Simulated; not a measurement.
# Mn5Ge3: the cost of one run

Method: DFT PBE, scalar-relativistic, plane waves, PAW.

### Step 1. The structure to begin with

Symmetry: P6_3/mcm, No. 193, hexagonal system. Conventional cell: a = 7.200 Å, b = 7.200 Å, c = 4.998 Å, α = 90.00°, β = 90.00°, γ = 120.00°. Mn (site symmetry m2m) is surrounded by 5 Ge at 2.48 to 2.73 Å. Mn (site symmetry 32) is surrounded by 2 Mn at 2.50 Å and 6 Ge at 2.54 Å. Ge (site symmetry m2m) is surrounded by 9 Mn at 2.48 to 2.73 Å.

As a file:

```
Mn Ge
1.0
     7.19969    0.00000    0.00000
    -3.59984    6.23511    0.00000
     0.00000    0.00000    4.99794
Mn Ge
10 6
Direct
  0.24142 0.24142 0.75000
  0.00000 0.75858 0.75000
  0.75858 0.00000 0.75000
  0.24142 0.00000 0.25000
  0.33333 0.66667 0.00000
  0.75858 0.75858 0.25000
  0.66667 0.33333 0.00000
  0.00000 0.24142 0.25000
  0.33333 0.66667 0.50000
  0.66667 0.33333 0.50000
  0.60556 0.00000 0.25000
  0.60556 0.60556 0.75000
  0.00000 0.60556 0.25000
  0.00000 0.39444 0.75000
  0.39444 0.39444 0.25000
  0.39444 0.00000 0.75000
```

(A quick probe on a coarse mesh, which set the mesh and smearing, is not shown.)

### Step 3. Full relaxation

input.yaml reads:

```yaml
crystal:
  lattice:
    - [7.1996863594, 0.0, 0.0]
    - [-3.5998431797, 6.2351112865, 0.0]
    - [0.0, 0.0, 4.9979406806]
  atoms:
    - { symbol: Mn, position: [0.24141583, 0.24141583, 0.75], spin: 3.39 }
    - { symbol: Mn, position: [0.0, 0.75858416, 0.75], spin: 3.39 }
    - { symbol: Mn, position: [0.75858416, 0.0, 0.75], spin: 3.39 }
    - { symbol: Mn, position: [0.24141583, 0.0, 0.25], spin: 3.39 }
    - { symbol: Mn, position: [0.33333333, 0.66666667, 0.0], spin: 2.48 }
    - { symbol: Mn, position: [0.75858416, 0.75858416, 0.25], spin: 3.39 }
    - { symbol: Mn, position: [0.66666667, 0.33333333, 0.0], spin: 2.48 }
    - { symbol: Mn, position: [0.0, 0.24141583, 0.25], spin: 3.39 }
    - { symbol: Mn, position: [0.33333333, 0.66666667, 0.5], spin: 2.48 }
    - { symbol: Mn, position: [0.66666667, 0.33333333, 0.5], spin: 2.48 }
    - { symbol: Ge, position: [0.60555643, 0.0, 0.25], spin: -0.14 }
    - { symbol: Ge, position: [0.60555643, 0.60555643, 0.75], spin: -0.14 }
    - { symbol: Ge, position: [0.0, 0.60555643, 0.25], spin: -0.14 }
    - { symbol: Ge, position: [0.0, 0.39444357, 0.75], spin: -0.14 }
    - { symbol: Ge, position: [0.39444357, 0.39444357, 0.25], spin: -0.14 }
    - { symbol: Ge, position: [0.39444357, 0.0, 0.75], spin: -0.14 }
basis:
  ecutwfc: 420
kpoints:
  mp_grid: { grid: [6, 6, 8] }
hamiltonian:
  xc: pbe
scf:
  occupations: { method: gaussian, width: 0.1 }
output:
  forces: true
  stress: true
  eigenvalues: true
  populations: true
magnetization:
  spin_polarized: true
relax:
  adjacent_minimum: "off"
  f_tol: 0.01
  max_steps: 80
  cell: { stress_tol: 0.05 }
```

Run with:

```sh
$ dft run input.yaml --threads 1 --pin off --max-ram 2560MiB --backend cpu --events-out ev --progress --plain --runs-dir out
```

**Question.** How long does this run take on 1 thread of Intel Xeon Platinum 8259CL at 2.50GHz (Skylake/Cascade Lake), shared host, and how much memory does it need?

About 35 min, with a peak of 1.9 GiB.
